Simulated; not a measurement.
# Ag2P: a trial structure relaxed, part 3 of 4

Where does Ag2P go from the start given, CaC2 type (I4/mmm, No. 139)?

DFT PBE, scalar-relativistic, plane waves, PAW. The steps go on from the part before.

### 4 Relaxing cell and atoms

File input.yaml:

```yaml
crystal:
  lattice:
    - [-1.7732041954, 1.7732041954, 4.1304615127]
    - [1.7732041954, -1.7732041954, 4.1304615127]
    - [1.7732041954, 1.7732041954, -4.1304615127]
  atoms:
    - { symbol: Ag, position: [0.6662716414, 0.6662716414, 0.0] }
    - { symbol: Ag, position: [0.3337283586, 0.3337283586, 0.0] }
    - { symbol: P, position: [0.0, 0.0, 0.0] }
basis:
  ecutwfc: 420
kpoints:
  mp_grid: { grid: [18, 18, 18] }
hamiltonian:
  xc: pbe
scf:
  occupations: { method: gaussian, width: 0.1 }
output:
  forces: true
  stress: true
  eigenvalues: true
relax:
  adjacent_minimum: "off"
  f_tol: 0.01
  max_steps: 80
  cell: { stress_tol: 0.05 }
```

Launch:

```bash
$ dft run input.yaml --threads 1 --pin off --max-ram 2560MiB --backend cpu --events-out ev --progress --plain --runs-dir out
```

The program printed:

```text
Warning: RAYON_NUM_THREADS=1 ignored (pool sized by the plan → 1); use --threads N
Engine: dft, x86_64-unknown-linux-gnu
Pseudopotentials: kind: paw
Pseudopotential: Ag, paw, valence charge 19, recommended cutoff 420 eV (normal), Ag.paw
Pseudopotential: P, paw, valence charge 5, recommended cutoff 420 eV (normal), P.paw
Functional definition: PBE
  parameter kappa = 0.804
  parameter beta = 0.06672455060314922
  exchange = pbe_x(kappa = kappa, mu = beta*pi^2/3)
  correlation = pbe_c(beta = beta)
Crystal: 3 atoms, lattice volume = 51.949 Å³
Basis set: ecut = 420 eV, 1013 PW (Γ), exchange–correlation on 72×72×72 points (8 copies of the dense FFT grid, shifted against one another)
Bands: 26, of which v1, the nominal top of the filled ones, is band 22 counted from 1 (21 counted from 0)
Symmetry: 16 space group operations
Space group: I4/mmm (ITA 139), of the structure as read, at distance tolerance 3.7e-5 Å
k-points: 480 of 5832
Non-local potential: Ag, projectors of the file, l = 0: 3, l = 1: 2, l = 2: 2, l = 3: 1
Non-local potential: P, projectors of the file, l = 0: 2, l = 1: 2, l = 2: 2
PAW form: soft (Blöchl's): semilocal exchange-correlation on the pseudo side does not see the compensation charge
PAW one-centre angular grid: Ag, 590 points (default); XC on 64 Gauss nodes
PAW one-centre angular grid: P, 110 points (default); XC on 64 Gauss nodes
Initial density: superposition of atomic densities (neutral atoms: chi_scale 0, normalization atom), corrected by the library's trained network
Initial wavefunctions: pseudopotential atomic-orbital guess
Functional: x = pbe(κ = 0.804, μ = 0.2195149727645171), c = pbe(β = 0.06672455060314922)
SCF iter   1: F=—  HF=-15935.941689 eV  |F-HF|=—  |Δ(HF+E_count)|=         —  Δρ=1.30e-3  dr2=5.01e-4  ethr=1.77e-3  ⟨swp⟩=5.6  Hψ=50360  notcnv=0
preconditioner: auto → Kerker (q_TF=auto, 2.644 Å⁻¹)  [metal: Δε(μ)=0.013 eV  Ē_g=8.953 eV  σ=0.100 eV  W_gap=0.08  n_scr=14 (ndim 8)  ℏωp=26.8 eV  f_vac=0.000  D(μ)=1.21/eV (n_scr^D=10)]
SCF iter   2: F=—  HF=-15935.942728 eV  |F-HF|=—  |Δ(HF+E_count)|=   1.04e-3  Δρ=8.02e-4  dr2=2.36e-4  ethr=1.16e-6  ⟨swp⟩=3.5  Hψ=32091  notcnv=0  defer=1
SCF iter   3: F=—  HF=-15935.942818 eV  |F-HF|=—  |Δ(HF+E_count)|=   9.01e-5  Δρ=3.45e-4  dr2=4.97e-5  ethr=5.49e-7  ⟨swp⟩=2.0  Hψ=18878  notcnv=0  defer=1
SCF iter   4: F=—  HF=-15935.942801 eV  |F-HF|=—  |Δ(HF+E_count)|=   1.68e-5  Δρ=1.15e-4  dr2=5.26e-6  ethr=1.16e-7  ⟨swp⟩=2.5  Hψ=21333  notcnv=0  defer=1
SCF iter   5: F=—  HF=-15935.942801 eV  |F-HF|=—  |Δ(HF+E_count)|=   1.82e-7  Δρ=3.34e-5  dr2=5.59e-7  ethr=1.22e-8  ⟨swp⟩=2.2  Hψ=20020  notcnv=0  defer=1
SCF iter   6: F=-15935.942801 eV  HF=-15935.942801 eV  |F-HF|=2.94e-8  |Δ(HF+E_count)|=   4.81e-8  Δρ=1.17e-5  dr2=6.15e-8  ethr=2.33e-10  ⟨swp⟩=5.2  Hψ=55227  notcnv=0
SCF 1 converged in 6 iterations: F = -15935.942801 eV  dr2 = 6.15e-8
relax step   1: F+E_penalty+E_count = -15935.94280104 eV  Δ(F+E_penalty+E_count) = +0.000e0 eV  max|allowed force component| = 2.870e-2 eV/Å  Δτ_max = 0.0000 Å  P = -0.077 GPa  Ω = 51.949 Å³  (6 SCF iters, dr2 threshold 1.00e-7 eV, accepted)
Crystal: 3 atoms, lattice volume = 51.832 Å³
Initial density: handed on by an earlier stage of this run
Initial wavefunctions: those handed on with the density
iter 1 solved again at ethr=1.70e-7 eV; its pass at ethr=3.10e-3 eV (dr2=7.31e-5 eV) is discarded
SCF iter   1: F=—  HF=-15935.943265 eV  |F-HF|=—  |Δ(HF+E_count)|=         —  Δρ=3.36e-4  dr2=6.24e-5  ethr=1.70e-7  ⟨swp⟩=3.0  Hψ=62590  notcnv=0
preconditioner: auto → Kerker (q_TF=auto, 2.645 Å⁻¹)  [metal: Δε(μ)=0.013 eV  Ē_g=8.965 eV  σ=0.100 eV  W_gap=0.07  n_scr=14 (ndim 8)  ℏωp=26.8 eV  f_vac=0.000  D(μ)=1.21/eV (n_scr^D=10)]
SCF iter   2: F=—  HF=-15935.943253 eV  |F-HF|=—  |Δ(HF+E_count)|=   1.19e-5  Δρ=1.61e-4  dr2=1.15e-5  ethr=1.45e-7  ⟨swp⟩=2.3  Hψ=18315  notcnv=0
SCF iter   3: F=—  HF=-15935.943250 eV  |F-HF|=—  |Δ(HF+E_count)|=   2.41e-6  Δρ=5.57e-5  dr2=1.40e-6  ethr=2.67e-8  ⟨swp⟩=1.3  Hψ=13171  notcnv=0
SCF iter   4: F=-15935.943250 eV  HF=-15935.943250 eV  |F-HF|=3.52e-9  |Δ(HF+E_count)|=   1.51e-7  Δρ=1.21e-5  dr2=4.92e-8  ethr=2.35e-10  ⟨swp⟩=4.6  Hψ=54710  notcnv=0
SCF 2 converged in 4 iterations: F = -15935.943250 eV  dr2 = 4.92e-8
relax step   2: F+E_penalty+E_count = -15935.94325009 eV  Δ(F+E_penalty+E_count) = -4.491e-4 eV  max|allowed force component| = 1.204e-2 eV/Å  Δτ_max = 0.0034 Å  P = +0.091 GPa  Ω = 51.832 Å³  energy of the carried Pulay correction = +4.087e-5 eV  (4 SCF iters, dr2 threshold 1.01e-7 eV, accepted)
Crystal: 3 atoms, lattice volume = 51.825 Å³
Basis set: ecut = 420 eV, 1005 PW (Γ), exchange–correlation on 72×72×72 points (8 copies of the dense FFT grid, shifted against one another)
iter 1 solved again at ethr=5.74e-7 eV; its pass at ethr=3.10e-3 eV (dr2=2.47e-4 eV) is discarded
SCF iter   1: F=—  HF=-15935.944074 eV  |F-HF|=—  |Δ(HF+E_count)|=         —  Δρ=8.66e-4  dr2=2.70e-4  ethr=5.74e-7  ⟨swp⟩=2.9  Hψ=71927  notcnv=0
preconditioner: auto → Kerker (q_TF=auto, 2.645 Å⁻¹)  [metal: Δε(μ)=0.006 eV  Ē_g=8.967 eV  σ=0.100 eV  W_gap=0.03  n_scr=14 (ndim 8)  ℏωp=26.8 eV  f_vac=0.000  D(μ)=1.24/eV (n_scr^D=10)]
SCF iter   2: F=—  HF=-15935.944035 eV  |F-HF|=—  |Δ(HF+E_count)|=   3.85e-5  Δρ=5.25e-4  dr2=1.04e-4  ethr=5.74e-7  ⟨swp⟩=1.0  Hψ=12496  notcnv=0
SCF iter   3: F=—  HF=-15935.944017 eV  |F-HF|=—  |Δ(HF+E_count)|=   1.80e-5  Δρ=6.59e-5  dr2=1.38e-6  ethr=2.42e-7  ⟨swp⟩=2.2  Hψ=18826  notcnv=0
SCF iter   4: F=—  HF=-15935.944018 eV  |F-HF|=—  |Δ(HF+E_count)|=   3.45e-7  Δρ=2.65e-5  dr2=3.23e-7  ethr=6.98e-10  ⟨swp⟩=7.3  Hψ=55275  notcnv=0
SCF iter   5: F=-15935.944018 eV  HF=-15935.944018 eV  |F-HF|=5.96e-9  |Δ(HF+E_count)|=   1.60e-8  Δρ=9.47e-6  dr2=4.10e-8  ethr=6.98e-10  ⟨swp⟩=4.0  Hψ=40167  notcnv=0
SCF 3 converged in 5 iterations: F = -15935.944018 eV  dr2 = 4.10e-8
relax step   3: F+E_penalty+E_count = -15935.94401775 eV  Δ(F+E_penalty+E_count) = -7.677e-4 eV  max|allowed force component| = 2.613e-2 eV/Å  Δτ_max = 0.0110 Å  P = -0.034 GPa  Ω = 51.825 Å³  energy of the carried Pulay correction = +4.340e-5 eV  (5 SCF iters, dr2 threshold 3.00e-7 eV, accepted)
Crystal: 3 atoms, lattice volume = 51.727 Å³
Basis set: ecut = 420 eV, 1007 PW (Γ), exchange–correlation on 72×72×72 points (8 copies of the dense FFT grid, shifted against one another)
iter 1 solved again at ethr=3.96e-7 eV; its pass at ethr=3.10e-3 eV (dr2=1.70e-4 eV) is discarded
SCF iter   1: F=—  HF=-15935.944322 eV  |F-HF|=—  |Δ(HF+E_count)|=         —  Δρ=4.04e-4  dr2=7.14e-5  ethr=3.96e-7  ⟨swp⟩=3.0  Hψ=63526  notcnv=0
preconditioner: auto → Kerker (q_TF=auto, 2.646 Å⁻¹)  [metal: Δε(μ)=0.005 eV  Ē_g=8.973 eV  σ=0.100 eV  W_gap=0.03  n_scr=14 (ndim 8)  ℏωp=26.8 eV  f_vac=0.000  D(μ)=1.24/eV (n_scr^D=10)]
SCF iter   2: F=—  HF=-15935.944310 eV  |F-HF|=—  |Δ(HF+E_count)|=   1.14e-5  Δρ=2.27e-4  dr2=2.32e-5  ethr=1.66e-7  ⟨swp⟩=1.4  Hψ=13803  notcnv=0
SCF iter   3: F=—  HF=-15935.944304 eV  |F-HF|=—  |Δ(HF+E_count)|=   6.14e-6  Δρ=7.00e-5  dr2=2.70e-6  ethr=5.39e-8  ⟨swp⟩=2.5  Hψ=19485  notcnv=0
SCF iter   4: F=—  HF=-15935.944304 eV  |F-HF|=—  |Δ(HF+E_count)|=   3.38e-7  Δρ=2.07e-5  dr2=2.37e-7  ethr=6.28e-9  ⟨swp⟩=2.0  Hψ=17674  notcnv=0
SCF iter   5: F=-15935.944304 eV  HF=-15935.944304 eV  |F-HF|=2.34e-9  |Δ(HF+E_count)|=   4.48e-9  Δρ=4.71e-6  dr2=1.24e-8  ethr=1.46e-10  ⟨swp⟩=6.2  Hψ=50655  notcnv=0
SCF 4 converged in 5 iterations: F = -15935.944304 eV  dr2 = 1.24e-8
relax step   4: F+E_penalty+E_count = -15935.94430367 eV  Δ(F+E_penalty+E_count) = -2.859e-4 eV  max|allowed force component| = 9.004e-3 eV/Å  Δτ_max = 0.0019 Å  P = +0.070 GPa  Ω = 51.727 Å³  energy of the carried Pulay correction = +7.761e-5 eV  (5 SCF iters, dr2 threshold 6.29e-8 eV, accepted)
Crystal: 3 atoms, lattice volume = 51.691 Å³
Basis set: ecut = 420 eV, 1023 PW (Γ), exchange–correlation on 72×72×72 points (8 copies of the dense FFT grid, shifted against one another)
iter 1 solved again at ethr=3.87e-7 eV; its pass at ethr=3.10e-3 eV (dr2=1.66e-4 eV) is discarded
SCF iter   1: F=—  HF=-15935.944616 eV  |F-HF|=—  |Δ(HF+E_count)|=         —  Δρ=6.16e-4  dr2=1.72e-4  ethr=3.87e-7  ⟨swp⟩=2.9  Hψ=71578  notcnv=0
preconditioner: auto → Kerker (q_TF=auto, 2.646 Å⁻¹)  [metal: Δε(μ)=0.007 eV  Ē_g=8.973 eV  σ=0.100 eV  W_gap=0.04  n_scr=14 (ndim 8)  ℏωp=26.8 eV  f_vac=0.000  D(μ)=1.21/eV (n_scr^D=10)]
SCF iter   2: F=—  HF=-15935.944592 eV  |F-HF|=—  |Δ(HF+E_count)|=   2.39e-5  Δρ=3.74e-4  dr2=7.07e-5  ethr=3.87e-7  ⟨swp⟩=1.0  Hψ=12481  notcnv=0
SCF iter   3: F=—  HF=-15935.944573 eV  |F-HF|=—  |Δ(HF+E_count)|=   1.86e-5  Δρ=5.94e-5  dr2=1.34e-6  ethr=1.64e-7  ⟨swp⟩=2.1  Hψ=18128  notcnv=0
SCF iter   4: F=—  HF=-15935.944573 eV  |F-HF|=—  |Δ(HF+E_count)|=   6.85e-8  Δρ=2.22e-5  dr2=3.08e-7  ethr=3.13e-9  ⟨swp⟩=2.3  Hψ=21176  notcnv=0
SCF iter   5: F=-15935.944573 eV  HF=-15935.944573 eV  |F-HF|=1.76e-8  |Δ(HF+E_count)|=   2.97e-8  Δρ=8.52e-6  dr2=4.48e-8  ethr=1.87e-10  ⟨swp⟩=6.0  Hψ=49906  notcnv=0
SCF 5 converged in 5 iterations: F = -15935.944573 eV  dr2 = 4.48e-8
relax step   5: F+E_penalty+E_count = -15935.94457317 eV  Δ(F+E_penalty+E_count) = -2.695e-4 eV  max|allowed force component| = 2.276e-3 eV/Å  Δτ_max = 0.0046 Å  P = +0.040 GPa  Ω = 51.691 Å³  energy of the carried Pulay correction = +9.031e-5 eV  (5 SCF iters, dr2 threshold 8.02e-8 eV, accepted)
Crystal: 3 atoms, lattice volume = 51.605 Å³
Basis set: ecut = 420 eV, 1031 PW (Γ), exchange–correlation on 72×72×72 points (8 copies of the dense FFT grid, shifted against one another)
iter 1 solved again at ethr=1.72e-6 eV; its pass at ethr=3.10e-3 eV (dr2=7.38e-4 eV) is discarded
SCF iter   1: F=—  HF=-15935.944998 eV  |F-HF|=—  |Δ(HF+E_count)|=         —  Δρ=1.22e-3  dr2=7.38e-4  ethr=1.72e-6  ⟨swp⟩=2.2  Hψ=69940  notcnv=0
preconditioner: auto → Kerker (q_TF=auto, 2.647 Å⁻¹)  [metal: Δε(μ)=0.001 eV  Ē_g=8.985 eV  σ=0.100 eV  W_gap=0.00  n_scr=14 (ndim 8)  ℏωp=26.9 eV  f_vac=0.000  D(μ)=1.15/eV (n_scr^D=10)]
SCF iter   2: F=—  HF=-15935.944889 eV  |F-HF|=—  |Δ(HF+E_count)|=   1.09e-4  Δρ=7.43e-4  dr2=3.07e-4  ethr=1.72e-6  ⟨swp⟩=1.0  Hψ=12483  notcnv=0
SCF iter   3: F=—  HF=-15935.944834 eV  |F-HF|=—  |Δ(HF+E_count)|=   5.51e-5  Δρ=1.33e-4  dr2=6.67e-6  ethr=7.14e-7  ⟨swp⟩=2.2  Hψ=18164  notcnv=0
SCF iter   4: F=—  HF=-15935.944828 eV  |F-HF|=—  |Δ(HF+E_count)|=   5.36e-6  Δρ=5.48e-5  dr2=1.75e-6  ethr=1.55e-8  ⟨swp⟩=2.2  Hψ=21764  notcnv=0
SCF iter   5: F=—  HF=-15935.944828 eV  |F-HF|=—  |Δ(HF+E_count)|=   8.98e-8  Δρ=1.95e-5  dr2=2.34e-7  ethr=4.07e-9  ⟨swp⟩=2.1  Hψ=18209  notcnv=0
SCF iter   6: F=-15935.944828 eV  HF=-15935.944828 eV  |F-HF|=6.62e-9  |Δ(HF+E_count)|=   2.28e-8  Δρ=6.46e-6  dr2=2.05e-8  ethr=5.86e-11  ⟨swp⟩=4.8  Hψ=58697  notcnv=0
SCF 6 converged in 6 iterations: F = -15935.944828 eV  dr2 = 2.05e-8
relax step   6: F+E_penalty+E_count = -15935.94482825 eV  Δ(F+E_penalty+E_count) = -2.551e-4 eV  max|allowed force component| = 2.077e-2 eV/Å  Δτ_max = 0.0098 Å  P = +0.045 GPa  Ω = 51.605 Å³  energy of the carried Pulay correction = +1.207e-4 eV  (6 SCF iters, dr2 threshold 2.52e-8 eV, accepted)
Crystal: 3 atoms, lattice volume = 51.663 Å³
iter 1 solved again at ethr=5.94e-8 eV; its pass at ethr=3.10e-3 eV (dr2=2.56e-5 eV) is discarded
SCF iter   1: F=—  HF=-15935.944830 eV  |F-HF|=—  |Δ(HF+E_count)|=         —  Δρ=2.29e-4  dr2=2.06e-5  ethr=5.94e-8  ⟨swp⟩=3.0  Hψ=63067  notcnv=0
preconditioner: auto → Kerker (q_TF=auto, 2.646 Å⁻¹)  [metal: Δε(μ)=0.005 eV  Ē_g=8.978 eV  σ=0.100 eV  W_gap=0.03  n_scr=14 (ndim 8)  ℏωp=26.8 eV  f_vac=0.000  D(μ)=1.15/eV (n_scr^D=10)]
SCF iter   2: F=—  HF=-15935.944827 eV  |F-HF|=—  |Δ(HF+E_count)|=   2.81e-6  Δρ=1.27e-4  dr2=5.24e-6  ethr=4.79e-8  ⟨swp⟩=2.2  Hψ=18261  notcnv=0
SCF iter   3: F=—  HF=-15935.944827 eV  |F-HF|=—  |Δ(HF+E_count)|=   5.49e-7  Δρ=3.31e-5  dr2=3.97e-7  ethr=1.22e-8  ⟨swp⟩=2.5  Hψ=20145  notcnv=0
SCF iter   4: F=-15935.944827 eV  HF=-15935.944827 eV  |F-HF|=6.92e-9  |Δ(HF+E_count)|=  5.38e-10  Δρ=8.03e-6  dr2=2.59e-8  ethr=6.27e-11  ⟨swp⟩=4.8  Hψ=60996  notcnv=0
SCF 7 converged in 4 iterations: F = -15935.944827 eV  dr2 = 2.59e-8
relax step   7: F+E_penalty+E_count = -15935.94482686 eV  Δ(F+E_penalty+E_count) = +1.382e-6 eV  max|allowed force component| = 1.461e-2 eV/Å  Δτ_max = 0.0046 Å  P = -0.054 GPa  Ω = 51.663 Å³  energy of the carried Pulay correction = +9.998e-5 eV  (4 SCF iters, dr2 threshold 2.70e-8 eV, accepted)
Crystal: 3 atoms, lattice volume = 51.622 Å³
iter 1 solved again at ethr=1.56e-8 eV; its pass at ethr=3.10e-3 eV (dr2=6.71e-6 eV) is discarded
SCF iter   1: F=—  HF=-15935.944872 eV  |F-HF|=—  |Δ(HF+E_count)|=         —  Δρ=1.16e-4  dr2=6.95e-6  ethr=1.56e-8  ⟨swp⟩=3.0  Hψ=61909  notcnv=0
preconditioner: auto → Kerker (q_TF=auto, 2.646 Å⁻¹)  [metal: Δε(μ)=0.005 eV  Ē_g=8.981 eV  σ=0.100 eV  W_gap=0.03  n_scr=14 (ndim 8)  ℏωp=26.9 eV  f_vac=0.000  D(μ)=1.15/eV (n_scr^D=10)]
SCF iter   2: F=—  HF=-15935.944871 eV  |F-HF|=—  |Δ(HF+E_count)|=   1.06e-6  Δρ=5.69e-5  dr2=1.23e-6  ethr=1.56e-8  ⟨swp⟩=2.5  Hψ=18202  notcnv=0
SCF iter   3: F=—  HF=-15935.944871 eV  |F-HF|=—  |Δ(HF+E_count)|=   2.08e-7  Δρ=1.96e-5  dr2=1.37e-7  ethr=2.85e-9  ⟨swp⟩=2.3  Hψ=18379  notcnv=0
SCF iter   4: F=-15935.944871 eV  HF=-15935.944871 eV  |F-HF|=1.30e-9  |Δ(HF+E_count)|=   2.34e-9  Δρ=4.23e-6  dr2=6.02e-9  ethr=3.13e-11  ⟨swp⟩=4.6  Hψ=60000  notcnv=0
SCF 8 converged in 4 iterations: F = -15935.944871 eV  dr2 = 6.02e-9
relax step   8: F+E_penalty+E_count = -15935.94487074 eV  Δ(F+E_penalty+E_count) = -4.388e-5 eV  max|allowed force component| = 3.215e-4 eV/Å  Δτ_max = 0.0020 Å  P = +0.016 GPa  Ω = 51.622 Å³  energy of the carried Pulay correction = +1.144e-4 eV  (4 SCF iters, dr2 threshold 1.35e-8 eV, accepted)
Initial wavefunctions: pseudopotential atomic-orbital guess (no wavefunctions were taken with the density)
iter 1 solved again at ethr=3.07e-8 eV; its pass at ethr=3.10e-3 eV (dr2=1.32e-5 eV) is discarded
SCF iter   1: F=—  HF=-15935.944770 eV  |F-HF|=—  |Δ(HF+E_count)|=         —  Δρ=1.11e-4  dr2=8.15e-7  ethr=3.07e-8  ⟨swp⟩=4.1  Hψ=86359  notcnv=0
preconditioner: auto → Kerker (q_TF=auto, 2.646 Å⁻¹)  [metal: Δε(μ)=0.005 eV  Ē_g=8.982 eV  σ=0.100 eV  W_gap=0.03  n_scr=14 (ndim 8)  ℏωp=26.9 eV  f_vac=0.000  D(μ)=1.15/eV (n_scr^D=10)]
SCF iter   2: F=—  HF=-15935.944770 eV  |F-HF|=—  |Δ(HF+E_count)|=   1.82e-7  Δρ=5.68e-5  dr2=2.12e-7  ethr=1.89e-9  ⟨swp⟩=2.3  Hψ=21648  notcnv=0
SCF iter   3: F=—  HF=-15935.944772 eV  |F-HF|=—  |Δ(HF+E_count)|=   1.86e-6  Δρ=5.18e-6  dr2=5.73e-9  ethr=4.93e-10  ⟨swp⟩=2.5  Hψ=21914  notcnv=0
SCF iter   4: F=—  HF=-15935.944772 eV  |F-HF|=—  |Δ(HF+E_count)|=   5.03e-9  Δρ=1.40e-6  dr2=3.62e-10  ethr=1.33e-11  ⟨swp⟩=2.0  Hψ=21355  notcnv=0
SCF iter   5: F=-15935.944772 eV  HF=-15935.944772 eV  |F-HF|=3.64e-12  |Δ(HF+E_count)|=  6.06e-10  Δρ=1.62e-7  dr2=9.17e-12  ethr=1.00e-12  ⟨swp⟩=7.7  Hψ=65655  notcnv=0
SCF 9 converged in 5 iterations: F = -15935.944772 eV  dr2 = 9.17e-12
relax step   9: F+E_penalty+E_count = -15935.94477196 eV  Δ(F+E_penalty+E_count) = +9.878e-5 eV  max|allowed force component| = 4.091e-4 eV/Å  Δτ_max = 0.0000 Å  P = +0.015 GPa  Ω = 51.622 Å³  stress off target by 1.63e-2 GPa  SCF on the basis re-selected at this cell (its energy is not comparable with the rows above)  (5 SCF iters)
basis re-selected at this cell: Δ(F+E_penalty+E_count) = +9.878e-5 eV, ΔP = -0.001 GPa vs the last step (what re-selecting the basis moved, of the pressure what is left beyond the Pulay correction that the steps carried, after the strain that the cell walked since its last selection, with what the two solves' SCF thresholds leave and, on support functions, any second-order correction that the steps lacked; it is no measure of the basis error at this ecutwfc). This SCF's stress stands 1.63e-2 GPa from its target on what of the cell is left free (relax.cell.stress_tol is 5.00e-2 GPa) and its largest allowed force component is 4.09e-4 eV/Å (relax.f_tol is 1.00e-2 eV/Å): within both
SCF converged after 5 iterations
Free energy (F): -15935.944772 eV
Harris-Foulkes:  -15935.944772 eV  (|F-HF|=3.64e-12)
Internal energy: -15935.939033 eV  (E = F + TS)
E sigma→0 (E₀):  -15935.941903 eV
Entropy (-TS):   -0.005739 eV (-1.913 meV/atom)
Fermi energy:    14.404514 eV
--- Per-component energies (eV) ---
  E_band       = -543.484385
  E_kinetic    = 1121.317538
  E_local      = -5381.647381  (includes V_loc(G=0)·N_el)
  E_nonlocal   = 194.575558
  E_hartree    = 2440.687168
  E_xc         = -429.696799
  E_vxc        = -528.662321  (∫ρ·V_xc dr)
  E_paw        = -8373.449089  (= ΣΔE_a)
  E_vpaw       = -830.442767  (= ΣTr[D̂ρ^β])
  E_aug_tail   = 0.000635  (compensation charges beyond the density's cutoff)
  E_ewald      = -5507.726662
  E_smearing   = -0.005739  (= −TS)
  E_closure    = 0.000000  (closes the sum)
  Σ components = -15935.944772   (vs F -15935.944772, Δ=0.00e0)
--- Forces (eV/Å), atoms counted from 1 ---
  atom   1  Ag     0.00000000     0.00000000    -0.00040914
  atom   2  Ag     0.00000000     0.00000000     0.00040914
  atom   3  P     -0.00000000     0.00000000    -0.00000000
  max |Σ_I F_I| component: 6.51e-19 eV/Å
--- Stress (GPa, compression-positive) ---
        0.016348      -0.000000       0.000000
       -0.000000       0.016348      -0.000000
        0.000000      -0.000000       0.012639
  P = ⅓ Tr σ = 0.0151 GPa (0.151 kbar)
--- Band table (eV; the first three rows and the last of 480) ---
  k-point 0: bands = ["-77.7150", "-77.6980", "-41.2611", "-41.2012", "-41.2012", "-41.1577", "-41.1523", "-41.1523", "2.5180", "8.2667", "8.8510", "9.5007", "9.5139", "9.5589", "9.5589", "9.9132", "9.9132", "9.9634", "10.8389", "12.5557", "14.1717", "15.5052", "15.5052", "18.2738", "20.9031", "20.9031"]
  k-point 1: bands = ["-77.7148", "-77.6981", "-41.2610", "-41.2017", "-41.2008", "-41.1569", "-41.1539", "-41.1523", "2.5767", "8.3058", "8.8736", "9.2333", "9.4479", "9.5093", "9.7669", "9.8977", "9.9149", "10.0552", "10.8431", "12.6902", "14.1620", "15.0978", "15.4160", "18.7444", "20.4124", "20.6734"]
  k-point 2: bands = ["-77.7142", "-77.6986", "-41.2607", "-41.2030", "-41.1996", "-41.1587", "-41.1549", "-41.1523", "2.7474", "8.4202", "8.9390", "8.9435", "9.2387", "9.5228", "9.8389", "9.8812", "9.9221", "10.2089", "10.8606", "12.9710", "14.1448", "14.4135", "15.1844", "19.6874", "19.7060", "20.0814"]
  k-point 479: bands = ["-77.7100", "-77.7029", "-41.2243", "-41.2071", "-41.2071", "-41.1948", "-41.1464", "-41.1464", "3.1076", "7.4953", "8.5986", "8.6719", "9.2585", "9.2585", "9.6353", "10.2621", "10.6843", "10.6843", "10.6943", "11.1333", "14.1073", "14.1073", "17.6380", "18.5500", "21.0846", "24.5319"]
--- Relaxed structure (8 steps of the walk, 8 accepted, 1 SCFs on fresh bases) ---
  F+E_penalty+E_count = -15935.94477196 eV   max|allowed force component| = 4.091e-4 eV/Å   (the final SCF, on the basis selected at the relaxed cell)
  cell:  # Å, volume = 51.6222 Å³
    - [-1.734998233115438, 1.734998233115438, 4.287246468099803]
    - [1.734998233115438, -1.734998233115438, 4.287246468099803]
    - [1.734998233115438, 1.734998233115438, -4.287246468099803]
  atoms:
    - { symbol: Ag, position: [0.6622251996520587, 0.6622251996520587, 1.590522592986643e-34] }
    - { symbol: Ag, position: [0.33777480034794116, 0.33777480034794116, 1.1685625897256364e-34] }
    - { symbol: P, position: [1.8374254751105232e-19, 1.8374254751105244e-19, -4.0588444902765716e-35] }
```

It took 6.2 min on 1 thread of Intel Xeon Platinum 8259CL at 2.50GHz (Skylake/Cascade Lake), shared host; peak memory 0.8 GiB.

Step by step:

```csv
step,energy from step 1 (eV/cell),largest force component (eV/Å),pressure (GPa),volume (Å³)
1,0.0000,0.0287,-0.08,51.95
2,-0.0004,0.0120,0.09,51.83
3,-0.0012,0.0261,-0.03,51.82
4,-0.0015,0.0090,0.07,51.73
5,-0.0018,0.0023,0.04,51.69
6,-0.0020,0.0208,0.04,51.60
7,-0.0020,0.0146,-0.05,51.66
8,-0.0021,0.0003,0.02,51.62
9,-0.0020,0.0004,0.02,51.62
```

Step 1 is the start. Step 9 repeats the geometry before it on a plane-wave basis chosen anew for that cell, so its energy need not be comparable with the rows above.

Lengths and angles in the start's conventional setting:

|  | before | after | change |
| --- | --- | --- | --- |
| a (Å) | 3.546 | 3.470 | -2.2 % |
| b (Å) | 3.546 | 3.470 | -2.2 % |
| c (Å) | 8.261 | 8.574 | +3.8 % |
| volume (Å³/atom) | 17.32 | 17.21 | -0.6 % |
| shortest distance (Å) | 2.747 | 2.782 | +1.3 % |
| space group (0.01 Å) | I4/mmm | I4/mmm | same |

Forces and stress were held to the start's 16 operations: a distortion of lower symmetry was not tested.

(Continued in part 4 of 4.)
